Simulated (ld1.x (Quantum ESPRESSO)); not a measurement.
# Pseudopotential generation for Pt: PAW, PBE

Do these settings give a usable potential? It is generated, then checked for transferability, scattering, ghosts and hardness.

The numbers are computed with ld1.x (Quantum ESPRESSO) 7.5 (PBE, scalar-relativistic, spin-unpolarised reference atom).

## Step 1: Settings

Typed settings, in words:

| Property | Result |
| --- | --- |
| element | platinum (Pt, Z = 78) |
| type | PAW |
| frozen core | [Kr] 4d10 4f14 |
| valence charge | 18 |
| reference configuration | 5s2 5p6 5d9 6s1 6p0 |
| partial waves | 5s (bound): rcut 1.40, rcutus 1.50 bohr; 6s (bound): rcut 1.40, rcutus 1.50 bohr; 5p (bound): rcut 1.45, rcutus 1.70 bohr; 6p (bound, empty): rcut 1.45, rcutus 1.70 bohr; 5d (bound): rcut 1.80, rcutus 1.90 bohr; 5d channel at 0.05 Ry: rcut 1.80, rcutus 1.90 bohr |
| local potential | all-electron potential smoothed inside 1.70 bohr (lloc = -1) |
| core correction | Bessel-smoothed model core inside 0.70 bohr |
| augmentation charge | PSQ, inside the norm-conserving radii |

## Step 2: Generation

Pt.in reads:

```
 &input
   title='Pt', zed=78., rel=1, dft='PBE', iswitch=3,
   config='[Xe] 4f14 5d9 6s1 6p0',
   nld=3, rlderiv=2.05, eminld=-9.0, emaxld=5.0, deld=0.04
 /
 &inputp
   pseudotype=3, lpaw=.true., tm=.true., lloc=-1, rcloc=1.70,
   nlcc=.true., new_core_ps=.true., rcore=0.70,
   which_augfun='PSQ', rmatch_augfun_nc=.true.,
   file_pseudopw='Pt.UPF', file_wfcaegen='ae.wfc', file_wfcncgen='nc.wfc', file_beta='beta', file_chi='chi', file_wfcusgen='us.wfc'
 /
6
5S  1  0   2.00   0.00  1.40  1.50  0.0
6S  2  0   1.00   0.00  1.40  1.50  0.0
5P  2  1   6.00   0.00  1.45  1.70  0.0
6P  3  1   0.00   0.00  1.45  1.70  0.0
5D  3  2   9.00   0.00  1.80  1.90  0.0
5D  3  2   0.00   0.05  1.80  1.90  0.0
 &test
   configts(1)='5s2 5p6 5d9 6s1 6p0'
 /
```

Command:

```sh
ld1.x < Pt.in > Pt.out
```

The output, Pt.out (without the banner and most projector matrices):

```text
     Program LD1 v.7.5
     --------------------------- All-electron run ----------------------------

     Pt
     scalar relativistic calculation

     atomic number is 78.00
     dft =PBE   lsd =0 sic =0 latt =0  beta=0.20 tr2=1.0E-14
     Exchange-correlation= PBE
                           (   1   4   3   4   0   0   0)
     mesh =1277 r(mesh) =  98.81913 a.u. xmin = -7.00 dx = 0.01250
     1 Ry =  13.60569312 eV, c = 137.03599908

     n l     nl                  e(Ry)          e(Ha)          e(eV)
     1 0     1S 1( 2.00)     -5765.1789     -2882.5894    -78439.2542
     2 0     2S 1( 2.00)     -1012.7710      -506.3855    -13779.4512
     2 1     2P 1( 6.00)      -877.5779      -438.7889    -11940.0552
     3 0     3S 1( 2.00)      -237.8928      -118.9464     -3236.6959
     3 1     3P 1( 6.00)      -198.5305       -99.2653     -2701.1453
     4 0     4S 1( 2.00)       -51.1201       -25.5601      -695.5248
     4 1     4P 1( 6.00)       -38.2145       -19.1072      -519.9347
     3 2     3D 1(10.00)      -155.8883       -77.9441     -2120.9682
     5 0     5S 1( 2.00)        -7.4835        -3.7418      -101.8186
     5 1     5P 1( 6.00)        -4.1173        -2.0586       -56.0182
     4 2     4D 1(10.00)       -22.5518       -11.2759      -306.8335
     4 3     4F 1(14.00)        -5.1506        -2.5753       -70.0775
     5 2     5D 1( 9.00)        -0.4514        -0.2257        -6.1410
     6 0     6S 1( 1.00)        -0.4159        -0.2080        -5.6590
     6 1     6P 1( 0.00)        -0.0618        -0.0309        -0.8404

     final scf error:  8.4E-15 reached in  33 iterations

     Etot =  -36827.040744 Ry,  -18413.520372 Ha, -501057.414987 eV

     Ekin =   41083.472486 Ry,   20541.736243 Ha,  558969.119073 eV
     Encl =  -91527.342179 Ry,  -45763.671089 Ha,-1245292.930048 eV
     Eh   =   14325.193858 Ry,    7162.596929 Ha,  194904.191556 eV
     Exc  =    -708.364909 Ry,    -354.182454 Ha,   -9637.795568 eV

     normalization and overlap integrals

     s(1S/1S) =  1.000000  <r> =   0.0171  <r2> =    0.0004  r(max) =   0.0106
     s(2S/2S) =  1.000000  <r> =   0.0723  <r2> =    0.0062  r(max) =   0.0612
     s(2P/2P) =  1.000000  <r> =   0.0652  <r2> =    0.0052  r(max) =   0.0507
     s(3S/3S) =  1.000000  <r> =   0.1871  <r2> =    0.0400  r(max) =   0.1726
     s(3P/3P) =  1.000000  <r> =   0.1882  <r2> =    0.0411  r(max) =   0.1726
     s(4S/4S) =  1.000000  <r> =   0.4150  <r2> =    0.1944  r(max) =   0.3890
     s(4P/4P) =  1.000000  <r> =   0.4419  <r2> =    0.2219  r(max) =   0.4089
     s(3D/3D) =  1.000000  <r> =   0.1704  <r2> =    0.0340  r(max) =   0.1396
     s(5S/5S) =  1.000000  <r> =   0.9525  <r2> =    1.0184  r(max) =   0.8657
     s(5P/5P) =  1.000000  <r> =   1.1047  <r2> =    1.3824  r(max) =   0.9810
     s(4D/4D) =  1.000000  <r> =   0.4682  <r2> =    0.2534  r(max) =   0.4193
     s(4F/4F) =  1.000000  <r> =   0.5162  <r2> =    0.3247  r(max) =   0.3842
     s(5D/5D) =  1.000000  <r> =   1.6991  <r2> =    3.5189  r(max) =   1.2596
     s(6S/6S) =  1.000000  <r> =   2.9330  <r2> =    9.9362  r(max) =   2.3828
     s(6P/6P) =  1.000000  <r> =   5.0579  <r2> =   31.0052  r(max) =   3.6906

     ------------------------ End of All-electron run ------------------------

     --------------------- Generating PAW atomic setup --------------------

      Generating local potential from pseudized AE potential:
      Matching radius rcloc =   1.7000

      Local pseudo, rcloc= 1.679 Estimated cut-off energy=     9.05 Ry

      Computing core charge for nlcc:

       r > 0.71 : true rho core
      Core charge pseudized with two Bessel functions
      Integrated core pseudo-charge :  35.64
      Wfc-us  5S rcutus= 1.482  Estimated cut-off energy=    25.11 Ry
      Wfc-us  6S rcutus= 1.482  Estimated cut-off energy=    49.94 Ry
      Wfc-us  5P rcutus= 1.679  Estimated cut-off energy=    30.25 Ry
      Wfc-us  6P rcutus= 1.679  Estimated cut-off energy=    54.97 Ry
      Wfc-us  5D rcutus= 1.903  Estimated cut-off energy=    31.99 Ry
      Wfc-us  5D rcutus= 1.903  Estimated cut-off energy=    34.28 Ry

     Required augmentation: PSQ   radius:    1.900000

     Q pseudized with Bessel functions
     Expected ecutrho=     164.3080 due to l1=  1   l2=  2

     Estimated PAW energy = -916.359677 Ryd

     The PAW screened D coefficients
    10.09030     4.19494     0.00000     0.00000     0.00000     0.00000
     4.19494     1.53766     0.00000     0.00000     0.00000     0.00000
     0.00000     0.00000     0.23188     0.55135     0.00000     0.00000
     0.00000     0.00000     0.55135     0.10475     0.00000     0.00000
     0.00000     0.00000     0.00000     0.00000    -0.20602    -0.11775
     0.00000     0.00000     0.00000     0.00000    -0.11775    -0.06447

     The PAW descreened D coefficients (US)
    -1.93143    -1.27769     0.00000     0.00000     0.00000     0.00000
    -1.27769    -0.79559     0.00000     0.00000     0.00000     0.00000
     0.00000     0.00000     0.25170    -0.59653     0.00000     0.00000
     0.00000     0.00000    -0.59653    -0.52185     0.00000     0.00000
     0.00000     0.00000     0.00000     0.00000     1.50828     0.97837
     0.00000     0.00000     0.00000     0.00000     0.97837     0.64455

     ------------------- End of pseudopotential generation -------------------

     [... the all-electron block is printed once more ...]


     Computing logarithmic derivative in   2.03819
     Computing logarithmic derivative in   2.03819
     Computing the partial wave expansion
     R is outside the sphere for l=    0 j= 0.00
     R is outside the sphere for l=    0 j= 0.00
     R is outside the sphere for l=    1 j= 0.00
     R is outside the sphere for l=    1 j= 0.00
     R is outside the sphere for l=    2 j= 0.00
     R is outside the sphere for l=    2 j= 0.00

     ---------------------- Testing the pseudopotential ----------------------

     Pt
     scalar relativistic calculation

     atomic number is 78.00   valence charge is 18.00
     dft = SLA  PW   PBX  PBC   lsd =0 sic =0 latt =0  beta=0.20 tr2=1.0E-14
     mesh =1277 r(mesh) =  98.81913 xmin = -7.00 dx = 0.01250

     n l     nl             e AE (Ry)        e PS (Ry)    De AE-PS (Ry)
     1 0     5S   1( 2.00)       -7.48353       -7.48348       -0.00005
     2 1     5P   1( 6.00)       -4.11726       -4.11723       -0.00004
     3 2     5D   1( 9.00)       -0.45135       -0.45134       -0.00001
     2 0     6S   1( 1.00)       -0.41593       -0.41593       -0.00000
     3 1     6P   1( 0.00)       -0.06177       -0.06177       -0.00000

     eps = 4.7E-15  iter =  8

     Etot =  -36827.040744 Ry,  -18413.520372 Ha, -501057.414987 eV
     Etotps =  -916.359683 Ry,    -458.179841 Ha,  -12467.708634 eV

     Ekin =     412.204200 Ry,     206.102100 Ha,    5608.323856 eV
     Encl =    -823.720374 Ry,    -411.860187 Ha,  -11207.286629 eV
     Ehrt =     203.521990 Ry,     101.760995 Ha,    2769.057743 eV
     Ecxc =    -708.365499 Ry,    -354.182750 Ha,   -9637.803603 eV
     (Ecc =    -169.692556 Ry,     -84.846278 Ha,   -2308.784840 eV)

     ---------------------- End of pseudopotential test ----------------------
```

Wall time 2.4 s (1 thread of Neoverse-V2, shared host). (Generation and the later configuration tests together.)

All-electron and pseudo partial waves u(r) = r·R(r), from the program's wave files:

```tsv
r (bohr)	5s AE	5s PS	6s AE	6s PS
0.095	0.1870	0.3401	-0.0547	-0.1742
0.190	0.1894	0.6608	-0.0516	-0.3317
0.285	-0.5775	0.9443	0.1685	-0.4582
0.380	-0.5899	1.1761	0.1589	-0.5433
0.475	-0.0854	1.3462	-0.0002	-0.5821
0.570	0.4872	1.4498	-0.1665	-0.5749
0.665	0.9131	1.4872	-0.2719	-0.5271
0.760	1.1495	1.4639	-0.3037	-0.4473
0.855	1.2280	1.3897	-0.2746	-0.3457
0.950	1.1967	1.2768	-0.2033	-0.2323
1.045	1.1005	1.1393	-0.1080	-0.1156
1.140	0.9728	0.9907	-0.0023	-0.0017
1.235	0.8359	0.8431	0.1038	0.1057
1.330	0.7036	0.7054	0.2041	0.2050
1.425	0.5830	0.5831	0.2951	0.2952
1.520	0.4773	0.4773	0.3751	0.3751
1.615	0.3871	0.3871	0.4434	0.4434
1.710	0.3117	0.3117	0.5003	0.5003
1.805	0.2495	0.2495	0.5467	0.5467
1.900	0.1987	0.1987	0.5833	0.5833
1.995	0.1576	0.1576	0.6112	0.6112
2.090	0.1246	0.1246	0.6314	0.6314
2.185	0.0983	0.0983	0.6449	0.6449
2.280	0.0773	0.0773	0.6524	0.6524
2.375	0.0607	0.0607	0.6550	0.6550
2.470	0.0476	0.0476	0.6533	0.6533
```

## Step 3: Configuration tests

Pt.test.in reads:

```
 &input
   title='Pt', zed=78., rel=1, dft='PBE', iswitch=2,
   config='[Xe] 4f14 5d9 6s1 6p0'
 /
 &test
   file_pseudo='Pt.UPF', nconf=8,
   configts(1)='5s2 5p6 5d9 6s1 6p0',
   configts(2)='5s2 5p6 5d9 6s0 6p0',
   configts(3)='5s2 5p6 5d8 6s0 6p0',
   configts(4)='5s2 5p6 5d7 6s0 6p0',
   configts(5)='5s2 5p6 5d10 6s0 6p0',
   configts(6)='5s2 5p6 5d9.5 6s0.5 6p0',
   configts(7)='5s2 5p6 5d6 6s0 6p0',
   configts(8)='5s2 5p6 5d8 6s2 6p0'
 /
```

Command:

```sh
ld1.x < Pt.test.in > Pt.test.out
```

Pt.test.out, the pseudopotential blocks:

```text
     ---------------------- Testing the pseudopotential ----------------------

     Pt
     scalar relativistic calculation

     atomic number is 78.00   valence charge is 18.00
     dft =SLA  PW   PBX  PBC   lsd =0 sic =0 latt =0  beta=0.20 tr2=1.0E-14
     mesh =1277 r(mesh) =  98.81913 xmin = -7.00 dx = 0.01250

     n l     nl             e AE (Ry)        e PS (Ry)    De AE-PS (Ry)
     1 0     5S   1( 2.00)       -7.48353       -7.48348       -0.00005
     2 1     5P   1( 6.00)       -4.11726       -4.11723       -0.00004
     3 2     5D   1( 9.00)       -0.45135       -0.45134       -0.00001
     2 0     6S   1( 1.00)       -0.41593       -0.41593       -0.00000
     3 1     6P   1( 0.00)       -0.06177       -0.06177       -0.00000

     eps = 4.7E-15  iter =  8

     Etot =  -36827.040744 Ry,  -18413.520372 Ha, -501057.414987 eV
     Etotps =  -916.359683 Ry,    -458.179841 Ha,  -12467.708634 eV

     Ekin =     412.204200 Ry,     206.102100 Ha,    5608.323856 eV
     Encl =    -823.720374 Ry,    -411.860187 Ha,  -11207.286629 eV
     Ehrt =     203.521990 Ry,     101.760995 Ha,    2769.057743 eV
     Ecxc =    -708.365499 Ry,    -354.182750 Ha,   -9637.803603 eV
     (Ecc =    -169.692556 Ry,     -84.846278 Ha,   -2308.784840 eV)

     ---------------------- End of pseudopotential test ----------------------

     ---------------------- Testing the pseudopotential ----------------------

     Pt
     [...]
     n l     nl             e AE (Ry)        e PS (Ry)    De AE-PS (Ry)
     1 0     5S   1( 2.00)       -8.08868       -8.08873        0.00004
     2 1     5P   1( 6.00)       -4.72626       -4.72635        0.00009
     3 2     5D   1( 9.00)       -1.05131       -1.05122       -0.00009
     2 0     6S   1( 0.00)       -0.94666       -0.94664       -0.00002
     3 1     6P   1( 0.00)       -0.48931       -0.48938        0.00007

     eps = 1.0E-14  iter = 12

     Etot =  -36826.365005 Ry,  -18413.182502 Ha, -501048.221089 eV
     Etotps =  -915.683680 Ry,    -457.841840 Ha,  -12458.511144 eV
     dEtot_ae =       0.675739 Ry
     dEtot_ps =       0.676003 Ry,   Delta E=      -0.000264 Ry

     [...]
     ---------------------- End of pseudopotential test ----------------------

     ---------------------- Testing the pseudopotential ----------------------

     Pt
     [...]
     n l     nl             e AE (Ry)        e PS (Ry)    De AE-PS (Ry)
     1 0     5S   1( 2.00)       -9.02316       -9.02474        0.00157
     2 1     5P   1( 6.00)       -5.64791       -5.64899        0.00108
     3 2     5D   1( 8.00)       -1.90197       -1.90219        0.00022
     2 0     6S   1( 0.00)       -1.62679       -1.62669       -0.00010
     3 1     6P   1( 0.00)       -1.05468       -1.05478        0.00010

     eps = 5.8E-15  iter = 17

     Etot =  -36824.897554 Ry,  -18412.448777 Ha, -501028.255408 eV
     Etotps =  -914.216051 Ry,    -457.108025 Ha,  -12438.543033 eV
     dEtot_ae =       2.143189 Ry
     dEtot_ps =       2.143632 Ry,   Delta E=      -0.000443 Ry

     [...]
     ---------------------- End of pseudopotential test ----------------------

     ---------------------- Testing the pseudopotential ----------------------

     Pt
     [...]
     n l     nl             e AE (Ry)        e PS (Ry)    De AE-PS (Ry)
     1 0     5S   1( 2.00)      -10.07200      -10.07629        0.00429
     2 1     5P   1( 6.00)       -6.67718       -6.68014        0.00296
     3 2     5D   1( 7.00)       -2.84915       -2.85045        0.00130
     2 0     6S   1( 0.00)       -2.37844       -2.37850        0.00006
     3 1     6P   1( 0.00)       -1.70109       -1.70146        0.00037

     eps = 6.7E-15  iter = 23

     Etot =  -36822.529665 Ry,  -18411.264833 Ha, -500996.038641 eV
     Etotps =  -911.847024 Ry,    -455.923512 Ha,  -12406.310782 eV
     dEtot_ae =       4.511078 Ry
     dEtot_ps =       4.512659 Ry,   Delta E=      -0.001581 Ry

     [...]
     ---------------------- End of pseudopotential test ----------------------

     ---------------------- Testing the pseudopotential ----------------------

     Pt
     [...]
     n l     nl             e AE (Ry)        e PS (Ry)    De AE-PS (Ry)
     1 0     5S   1( 2.00)       -7.30575       -7.30511       -0.00065
     2 1     5P   1( 6.00)       -3.94931       -3.94897       -0.00034
     3 2     5D   1(10.00)       -0.32789       -0.32788       -0.00001
     2 0     6S   1( 0.00)       -0.35939       -0.35948        0.00010
     3 1     6P   1( 0.00)       -0.04081       -0.04088        0.00007

     eps = 2.3E-15  iter = 11

     Etot =  -36827.042042 Ry,  -18413.521021 Ha, -501057.432653 eV
     Etotps =  -916.360590 Ry,    -458.180295 Ha,  -12467.720972 eV
     dEtot_ae =      -0.001298 Ry
     dEtot_ps =      -0.000907 Ry,   Delta E=      -0.000392 Ry

     [...]
     ---------------------- End of pseudopotential test ----------------------

     ---------------------- Testing the pseudopotential ----------------------

     Pt
     [...]
     n l     nl             e AE (Ry)        e PS (Ry)    De AE-PS (Ry)
     1 0     5S   1( 2.00)       -7.39132       -7.39094       -0.00038
     2 1     5P   1( 6.00)       -4.03027       -4.03006       -0.00021
     3 2     5D   1( 9.50)       -0.38728       -0.38725       -0.00003
     2 0     6S   1( 0.50)       -0.38679       -0.38684        0.00004
     3 1     6P   1( 0.00)       -0.05090       -0.05094        0.00004

     eps = 7.2E-15  iter = 13

     Etot =  -36827.049767 Ry,  -18413.524884 Ha, -501057.537761 eV
     Etotps =  -916.368517 Ry,    -458.184258 Ha,  -12467.828826 eV
     dEtot_ae =      -0.009024 Ry
     dEtot_ps =      -0.008834 Ry,   Delta E=      -0.000190 Ry

     [...]
     ---------------------- End of pseudopotential test ----------------------

     ---------------------- Testing the pseudopotential ----------------------

     Pt
     [...]
     n l     nl             e AE (Ry)        e PS (Ry)    De AE-PS (Ry)
     1 0     5S   1( 2.00)      -11.21341      -11.22186        0.00845  !
     2 1     5P   1( 6.00)       -7.79279       -7.79877        0.00598  !
     3 2     5D   1( 6.00)       -3.87548       -3.87881        0.00333
     2 0     6S   1( 0.00)       -3.18993       -3.19060        0.00067
     3 1     6P   1( 0.00)       -2.41356       -2.41471        0.00115

     eps = 3.6E-15  iter = 21

     Etot =  -36819.174261 Ry,  -18409.587130 Ha, -500950.386034 eV
     Etotps =  -908.488535 Ry,    -454.244267 Ha,  -12360.616208 eV
     dEtot_ae =       7.866483 Ry
     dEtot_ps =       7.871148 Ry,   Delta E=      -0.004665 Ry

     [...]
     ---------------------- End of pseudopotential test ----------------------

     ---------------------- Testing the pseudopotential ----------------------

     Pt
     [...]
     n l     nl             e AE (Ry)        e PS (Ry)    De AE-PS (Ry)
     1 0     5S   1( 2.00)       -7.68517       -7.68598        0.00082
     2 1     5P   1( 6.00)       -4.30656       -4.30699        0.00043
     3 2     5D   1( 8.00)       -0.59130       -0.59147        0.00016
     2 0     6S   1( 2.00)       -0.47787       -0.47783       -0.00004
     3 1     6P   1( 0.00)       -0.08528       -0.08520       -0.00009

     eps = 3.2E-15  iter = 18

     Etot =  -36826.966904 Ry,  -18413.483452 Ha, -501056.410345 eV
     Etotps =  -916.286019 Ry,    -458.143009 Ha,  -12466.706384 eV
     dEtot_ae =       0.073840 Ry
     dEtot_ps =       0.073664 Ry,   Delta E=       0.000176 Ry

     [...]
     ---------------------- End of pseudopotential test ----------------------
```

Excitation and ionisation energies from 5s2 5p6 5d9 6s1 6p0, with the error of the potential.

| valence configuration | charge | ΔE all-electron (eV) | error AE − PS (meV) |
| --- | --- | --- | --- |
| 5s2 5p6 5d9 6s0 6p0 | +1 | 9.194 | -3.6 |
| 5s2 5p6 5d8 6s0 6p0 | +2 | 29.160 | -6.0 |
| 5s2 5p6 5d7 6s0 6p0 | +3 | 61.376 | -22 |
| 5s2 5p6 5d10 6s0 6p0 | 0 | -0.018 | -5.3 |
| 5s2 5p6 5d9.5 6s0.5 6p0 | 0 | -0.123 | -2.6 |
| 5s2 5p6 5d6 6s0 6p0 | +4 | 107.029 | -63 |
| 5s2 5p6 5d8 6s2 6p0 | 0 | 1.005 | +2.4 |

## Step 4: Does it scatter like the atom?

Taken from the files of the generation run. The phase is arctan(r·u′/u) with u = r·R, unwrapped, with energies in Ry. A pole is an energy at which the radial function vanishes at the test radius. The pseudo phase is shifted by a multiple of π to meet the all-electron one at the reference energy. Levels narrower than the energy grid can be missing from the poles. Left out: s, p, where the overlap operator is not positive , so their phases aren't trusted. The last column is the largest difference on the grid between −1 and +1 Ry.

| channel | radius (bohr) | reference (Ry) | poles AE | poles PS | window around the reference with phases within 0.05 rad (Ry) | largest difference near zero (rad) |
| --- | --- | --- | --- | --- | --- | --- |
| d | 2.04 | -0.45 | 0.82 | 0.82 | below 4.1 | 0.000 |

Phases (rad) along the scan:

```tsv
E (Ry)	d AE	d PS
-9.00	1.403	1.403
-8.52	1.399	1.398
-8.04	1.393	1.393
-7.56	1.387	1.387
-7.08	1.380	1.380
-6.60	1.372	1.372
-6.12	1.364	1.363
-5.64	1.353	1.353
-5.16	1.342	1.341
-4.68	1.327	1.327
-4.20	1.310	1.310
-3.72	1.288	1.288
-3.24	1.259	1.259
-2.76	1.218	1.218
-2.28	1.155	1.154
-1.80	1.041	1.041
-1.32	0.782	0.781
-0.84	-0.022	-0.023
-0.36	-1.037	-1.037
0.12	-1.386	-1.386
0.60	-1.529	-1.529
1.08	-1.611	-1.611
1.56	-1.669	-1.669
2.04	-1.717	-1.719
2.52	-1.764	-1.767
3.00	-1.814	-1.821
3.48	-1.873	-1.889
3.96	-1.951	-1.988
4.44	-2.064	-2.165
4.92	-2.250	-2.568
```

## Step 5: Plane-wave convergence, by spherical Bessel functions

This step uses the generator's waves and projectors in a separate script. Basis: spherical Bessel functions vanishing at 20 bohr, q² up to the cutoff; potential fixed at the reference.

No cutoffs are read. The overlap operator is not positive in s, p (lowest eigenvalue -0.301), so the test is not defined there. The ghost test is not conclusive.

## Step 6: Results

| quantity | value |
| --- | --- |
| cutoffs | not determined |
| bound ghosts | not determined |
| largest test error (AE − PS) | -63 meV, for 5s2 5p6 5d6 6s0 6p0 |
| largest phase difference near zero energy, channels read | 0.000 rad |
| lowest eigenvalue of the overlap (Bessel basis) | -0.301 (p) |
| density cutoff estimated by the generator | 164 Ry |

The overlap operator is not positive definite in s, p, so a plane-wave run would break down once the basis is large enough. The worst unpolarised test, 5s2 5p6 5d6 6s0 6p0, is off by 63 meV on 107.0 eV; by total energies transferability rates as fair. That test lies far up in energy; among those under 40 eV, nearer to bonding, the largest error is 6.0 meV. No cutoffs are read. Ghosts could not be judged. Near zero energy the phases of the channels with partial waves that could be evaluated agree within 0.001 rad. These are tests on the free atom; a crystal test is still owed.
